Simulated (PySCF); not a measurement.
**InTe: edits of the settings**

What does each single edit do to the base result for InTe?

Method: each script names its method and basis; program: PySCF 2.14.0.

9 further runs of the same task are left out: 2 for a known fault of the program, 7 that didn't finish.

## Step 1: The starting structure

InTe: 2 atoms, charge 0, spin multiplicity 2.

Bond lengths: In1–Te2 2.710 Å.

## Step 2: The run that the others are compared with

The input, input.py:

```python
from pyscf import gto, scf
from pyscf.prop.polarizability import uhf as pol

mol = gto.M(
    atom='In 0 0 0; Te 0 0 2.71',
    basis='def2-svp',
    ecp={'In': 'def2-svp', 'Te': 'def2-svp'},
    charge=0,
    spin=1,
    symmetry=True,
    verbose=4,
)
mf = scf.UHF(mol)
mf.kernel()
print('polarizability (a.u.)')
print(pol.Polarizability(mf).polarizability().round(4))
mf.dip_moment()
print('orbital energies (hartree):', [e[max(0, n-3):n+3].round(4) for e, n in zip(mf.mo_energy, mol.nelec)])
```

Launch:

```sh
$ OMP_NUM_THREADS=1 python input.py
```

The log of this run is left out.

Base result: E(SCF) = -456.245644 Eh, ⟨S²⟩ = 0.795, μ = 4.70 D, α(xx, yy, zz) = 25.9, 25.9, 127.0 bohr³.

The bond length is a typed value, not an optimised one.

## Step 3: Cartesian functions on

Variant 1 changes Cartesian functions: off → on.

Changes to input.py since step 2:

```diff
@@ -10,2 +10,3 @@
     symmetry=True,
+    cart=True,
     verbose=4,
```

Launch:

```sh
$ OMP_NUM_THREADS=1 python input.py
```

The program printed (excerpt; [...] marks lines left out):

```text
[lines on the frontier levels of each cycle are left out]
WARN: This version does not support symmetry Coov for cartesian GTO basis. Its subgroup C2v is used

PySCF version 2.14.0

[INPUT] verbose = 4
[INPUT] num. atoms = 2
[INPUT] num. electrons = 45
[INPUT] charge = 0
[INPUT] spin (= nelec alpha-beta = 2S) = 1
[INPUT] symmetry True subgroup None
[INPUT] Mole.unit = angstrom
[INPUT] Cartesian GTO integrals (6d 10f)
[INPUT] Symbol           X                Y                Z      unit          X                Y                Z       unit  Magmom
[INPUT]  1 In     0.000000000000   0.000000000000   0.000000000000 AA    0.000000000000   0.000000000000   0.000000000000 Bohr   0.0
[INPUT]  2 Te     0.000000000000   0.000000000000   2.710000000000 AA    0.000000000000   0.000000000000   5.121157797571 Bohr   0.0

nuclear repulsion = 98.4152451305092
point group symmetry = Coov, use subgroup C2v
symmetry origin: [0.        0.        2.6366357]
symmetry axis x: [1. 0. 0.]
symmetry axis y: [0. 1. 0.]
symmetry axis z: [0. 0. 1.]
num. orbitals of irrep A1 = 28
num. orbitals of irrep A2 = 4
num. orbitals of irrep B1 = 12
num. orbitals of irrep B2 = 12
number of shells = 20
number of NR pGTOs = 134
number of NR cGTOs = 56
basis = def2-svp
ecp = {'In': 'def2-svp', 'Te': 'def2-svp'}

******** <class 'pyscf.scf.uhf_symm.SymAdaptedUHF'> ********
method = SymAdaptedUHF
initial guess = minao
damping factor = 0
level_shift factor = 0
DIIS = <class 'pyscf.scf.diis.CDIIS'>
diis_start_cycle = 1
diis_space = 8
diis_damp = 0
SCF conv_tol = 1e-09
SCF conv_tol_grad = None
SCF max_cycles = 50
direct_scf = True
direct_scf_tol = 1e-13
number electrons alpha = 23  beta = 22
Freeze 0 electrons in irreps []
    45 free electrons in irreps A1 A2 B1 B2
Set gradient conv threshold to 3.16228e-05
init E= -404.694062054896

cycle= 1 E= -454.950000450082  delta_E= -50.3  |g|= 1.74  |ddm|= 11.6
cycle= 2 E= -454.449206956192  delta_E= 0.501  |g|= 1.31  |ddm|= 4.03
cycle= 3 E= -455.942843474372  delta_E= -1.49  |g|= 0.528  |ddm|=  2.8
cycle= 4 E= -456.225836952269  delta_E= -0.283  |g|= 0.0989  |ddm|= 1.04
cycle= 5 E= -456.240077776646  delta_E= -0.0142  |g|= 0.0391  |ddm|= 0.276
cycle= 6 E= -456.243948397211  delta_E= -0.00387  |g|= 0.0193  |ddm|= 0.138
cycle= 7 E= -456.245576238732  delta_E= -0.00163  |g|= 0.00823  |ddm|= 0.113
cycle= 8 E= -456.245918572761  delta_E= -0.000342  |g|= 0.00484  |ddm|= 0.047
cycle= 9 E= -456.246065973104  delta_E= -0.000147  |g|= 0.00297  |ddm|= 0.03
cycle= 10 E= -456.246143652231  delta_E= -7.77e-05  |g|= 0.000993  |ddm|= 0.0324
cycle= 11 E= -456.24615048603  delta_E= -6.83e-06  |g|= 0.000437  |ddm|= 0.00882
cycle= 12 E= -456.246151647365  delta_E= -1.16e-06  |g|= 0.000263  |ddm|= 0.00277
cycle= 13 E= -456.246152182375  delta_E= -5.35e-07  |g|= 0.000138  |ddm|= 0.00198
cycle= 14 E= -456.246152342405  delta_E= -1.6e-07  |g|= 5.66e-05  |ddm|= 0.00125
cycle= 15 E= -456.246152365282  delta_E= -2.29e-08  |g|= 2.89e-05  |ddm|= 0.00045
cycle= 16 E= -456.246152370361  delta_E= -5.08e-09  |g|= 9.74e-06  |ddm|= 0.000245
cycle= 17 E= -456.246152370799  delta_E= -4.38e-10  |g|= 3.4e-06  |ddm|= 7.24e-05
Extra cycle  E= -456.24615237082  delta_E= -2.06e-11  |g|= 1.75e-06  |ddm|= 9.75e-06
converged SCF energy = -456.24615237082  <S^2> = 0.79499507  2S+1 = 2.0445
polarizability (a.u.)
Isotropic polarizability 59.9290849118
Polarizability anisotropy 101.814788803
[[ 25.9908  -0.      -0.    ]
 [ -0.      25.9908  -0.    ]
 [ -0.      -0.     127.8056]]
Dipole moment(X, Y, Z, Debye):  0.00000,  0.00000, -4.70075
orbital energies (hartree): [array([-0.3305, -0.2959, -0.2959,  0.0114,  0.0114,  0.0823]), array([-0.409 , -0.2827, -0.2827, -0.0397,  0.0194,  0.0194])]
```

It took 3.9 s on 1 thread of AMD EPYC 7R43, shared host.

This run: E(SCF) = -456.246152 Eh (-0.0138 eV from the base), ⟨S²⟩ = 0.795, μ = 4.70 D, α(xx, yy, zz) = 26.0, 26.0, 127.8 bohr³.

## Step 4: Smearing width 0.2 hartree

Variant 2 changes smearing width: none → 0.2 hartree; step after the SCF: polarizability → none.

Changes to input.py since step 2:

```diff
@@ -1,3 +1,2 @@
 from pyscf import gto, scf
-from pyscf.prop.polarizability import uhf as pol
 
@@ -13,5 +12,4 @@
 mf = scf.UHF(mol)
+mf = scf.addons.smearing_(mf, sigma=0.2, method='fermi')
 mf.kernel()
-print('polarizability (a.u.)')
-print(pol.Polarizability(mf).polarizability().round(4))
 mf.dip_moment()
```

Launch:

```sh
$ OMP_NUM_THREADS=1 python input.py
```

The program printed:

```text
PySCF version 2.14.0

[INPUT] verbose = 4
[INPUT] num. atoms = 2
[INPUT] num. electrons = 45
[INPUT] charge = 0
[INPUT] spin (= nelec alpha-beta = 2S) = 1
[INPUT] symmetry True subgroup None
[INPUT] Mole.unit = angstrom
[INPUT] Symbol           X                Y                Z      unit          X                Y                Z       unit  Magmom
[INPUT]  1 In     0.000000000000   0.000000000000   0.000000000000 AA    0.000000000000   0.000000000000   0.000000000000 Bohr   0.0
[INPUT]  2 Te     0.000000000000   0.000000000000   2.710000000000 AA    0.000000000000   0.000000000000   5.121157797571 Bohr   0.0

nuclear repulsion = 98.4152451305092
point group symmetry = Coov
symmetry origin: [0.        0.        2.6366357]
symmetry axis x: [1. 0. 0.]
symmetry axis y: [0. 1. 0.]
symmetry axis z: [0. 0. 1.]
num. orbitals of irrep A1 = 20
num. orbitals of irrep E1x = 12
num. orbitals of irrep E1y = 12
num. orbitals of irrep E2x = 4
num. orbitals of irrep E2y = 4
number of shells = 20
number of NR pGTOs = 122
number of NR cGTOs = 52
basis = def2-svp
ecp = {'In': 'def2-svp', 'Te': 'def2-svp'}

******** <class 'pyscf.scf.smearing.SmearingSymAdaptedUHF'> ********
method = SmearingSymAdaptedUHF
initial guess = minao
damping factor = 0
level_shift factor = 0
DIIS = <class 'pyscf.scf.diis.CDIIS'>
diis_start_cycle = 1
diis_space = 8
diis_damp = 0
SCF conv_tol = 1e-09
SCF conv_tol_grad = None
SCF max_cycles = 50
direct_scf = True
direct_scf_tol = 1e-13
number electrons alpha = 23  beta = 22
Freeze 0 electrons in irreps []
    45 free electrons in irreps A1 E1x E1y E2x E2y
Set gradient conv threshold to 3.16228e-05
init E= -405.880293963896
    sigma = 0.2  Optimized mu = -1.11852692112  entropy = 10.7069728031
    Total E(T) = -454.448784229553  Free energy = -456.590178790177  E0 = -455.519481509865
cycle= 1 E= -454.448784229553  delta_E= -48.6  |g|= 2.09  |ddm|= 9.64
    sigma = 0.2  Optimized mu = -0.0875134165215  entropy = 17.0590141514
    Total E(T) = -453.754378067559  Free energy = -457.166180897843  E0 = -455.460279482701
cycle= 2 E= -453.754378067559  delta_E= 0.694  |g|= 1.34  |ddm|= 4.45
    sigma = 0.2  Optimized mu = -0.287572907502  entropy = 15.2369268436
    Total E(T) = -454.459641240496  Free energy = -457.507026609218  E0 = -455.983333924857
cycle= 3 E= -454.459641240496  delta_E= -0.705  |g|= 0.824  |ddm|= 2.55
    sigma = 0.2  Optimized mu = -0.261461680154  entropy = 15.3253897919
    Total E(T) = -454.555238066256  Free energy = -457.62031602463  E0 = -456.087777045443
cycle= 4 E= -454.555238066256  delta_E= -0.0956  |g|= 0.428  |ddm|= 0.938
    sigma = 0.2  Optimized mu = -0.253498992537  entropy = 15.3820783937
    Total E(T) = -454.58560125169  Free energy = -457.662016930421  E0 = -456.123809091056
cycle= 5 E= -454.58560125169  delta_E= -0.0304  |g|= 0.0499  |ddm|= 0.282
    sigma = 0.2  Optimized mu = -0.256170823428  entropy = 15.3481871659
    Total E(T) = -454.592947334365  Free energy = -457.662584767554  E0 = -456.12776605096
cycle= 6 E= -454.592947334365  delta_E= -0.00735  |g|= 0.00438  |ddm|= 0.0468
    sigma = 0.2  Optimized mu = -0.255790343611  entropy = 15.3486759327
    Total E(T) = -454.592854397013  Free energy = -457.662589583557  E0 = -456.127721990285
cycle= 7 E= -454.592854397013  delta_E= 9.29e-05  |g|= 0.00111  |ddm|= 0.00532
    sigma = 0.2  Optimized mu = -0.255802719814  entropy = 15.3485605789
    Total E(T) = -454.592877840965  Free energy = -457.66258995675  E0 = -456.127733898857
cycle= 8 E= -454.592877840965  delta_E= -2.34e-05  |g|= 0.000104  |ddm|= 0.00126
    sigma = 0.2  Optimized mu = -0.255806288627  entropy = 15.3486002685
    Total E(T) = -454.592869912675  Free energy = -457.662589966375  E0 = -456.127729939525
cycle= 9 E= -454.592869912675  delta_E= 7.93e-06  |g|= 6.7e-05  |ddm|= 0.000299
    sigma = 0.2  Optimized mu = -0.255805281114  entropy = 15.348624377
    Total E(T) = -454.59286509194  Free energy = -457.662589967343  E0 = -456.127727529641
cycle= 10 E= -454.59286509194  delta_E= 4.82e-06  |g|= 9.92e-06  |ddm|= 6.1e-05
    sigma = 0.2  Optimized mu = -0.255804646686  entropy = 15.3486266828
    Total E(T) = -454.592864630801  Free energy = -457.662589967367  E0 = -456.127727299084
cycle= 11 E= -454.592864630801  delta_E= 4.61e-07  |g|= 1.18e-06  |ddm|= 8.73e-06
    sigma = 0.2  Optimized mu = -0.255804794388  entropy = 15.3486258402
    Total E(T) = -454.592864799335  Free energy = -457.662589967366  E0 = -456.127727383351
cycle= 12 E= -454.592864799335  delta_E= -1.69e-07  |g|= 3.95e-07  |ddm|= 1.54e-06
    sigma = 0.2  Optimized mu = -0.255804811573  entropy = 15.3486255957
    Total E(T) = -454.592864848237  Free energy = -457.662589967367  E0 = -456.127727407802
cycle= 13 E= -454.592864848237  delta_E= -4.89e-08  |g|= 2.62e-08  |ddm|= 3.55e-07
    sigma = 0.2  Optimized mu = -0.255804811321  entropy = 15.3486255979
    Total E(T) = -454.592864847792  Free energy = -457.662589967367  E0 = -456.12772740758
cycle= 14 E= -454.592864847792  delta_E= 4.44e-10  |g|= 1.92e-08  |ddm|= 1.33e-08
    sigma = 0.2  Optimized mu = -0.255804810767  entropy = 15.3486256042
    Total E(T) = -454.592864846532  Free energy = -457.662589967367  E0 = -456.12772740695
Extra cycle  E= -454.592864846532  delta_E= 1.26e-09  |g|= 2.51e-08  |ddm|= 2.96e-08
converged SCF energy = -454.592864846532  <S^2> = -4.2632564e-14  2S+1 = 1
Dipole moment(X, Y, Z, Debye):  0.00000,  0.00000,  4.99437
orbital energies (hartree): [array([-0.2951, -0.2951, -0.2143, -0.0288, -0.0288,  0.0473]), array([-0.4301, -0.2951, -0.2951, -0.2143, -0.0288, -0.0288])]
```

Wall time 2.8 s (1 thread of AMD EPYC 7R43, shared host).

The smearing width (0.2 hartree) was meant as a poor choice, so the numbers below may not describe InTe as the base run means it. This run: E(SCF) = -454.592865 Eh, 14 cycles, ⟨S²⟩ = 0.000, μ = 4.99 D (reversed against the base).

Smearing with one chemical potential does not keep the typed spin. The energy is that at the smeared occupations, without the entropy term. Smearing with one chemical potential need not keep the typed spin, and ⟨S²⟩ has no meaning at fractional occupations. Both spins end with the same levels: the smearing has lost the typed open shell.

## Step 5: Comparison

```
                                     run  E(SCF) (hartree)  from base (eV)  cycles  gap, α spin (eV)  SCF dipole (D)
                                    base       -456.245644               0      17              8.36            4.70
                  Cartesian functions on       -456.246152         -0.0138      17              8.36            4.70
smearing width 0.2 hartree (poor choice)       -454.592865  not comparable      14               n/a            4.99
```

Distance from each run's final energy (log10 hartree) by cycle:

```
                                     run  cycle 1  cycle 2  cycle 3  cycle 5  cycle 8  cycle 12
                                    base      0.1      0.3     -0.6     -2.2     -3.6      -6.2
                  Cartesian functions on      0.1      0.3     -0.5     -2.2     -3.6      -6.1
smearing width 0.2 hartree (poor choice)     -0.8     -0.1     -0.9     -2.1     -4.9      -7.3
```

In words: Rows marked «poor choice» come from settings spoiled on purpose.
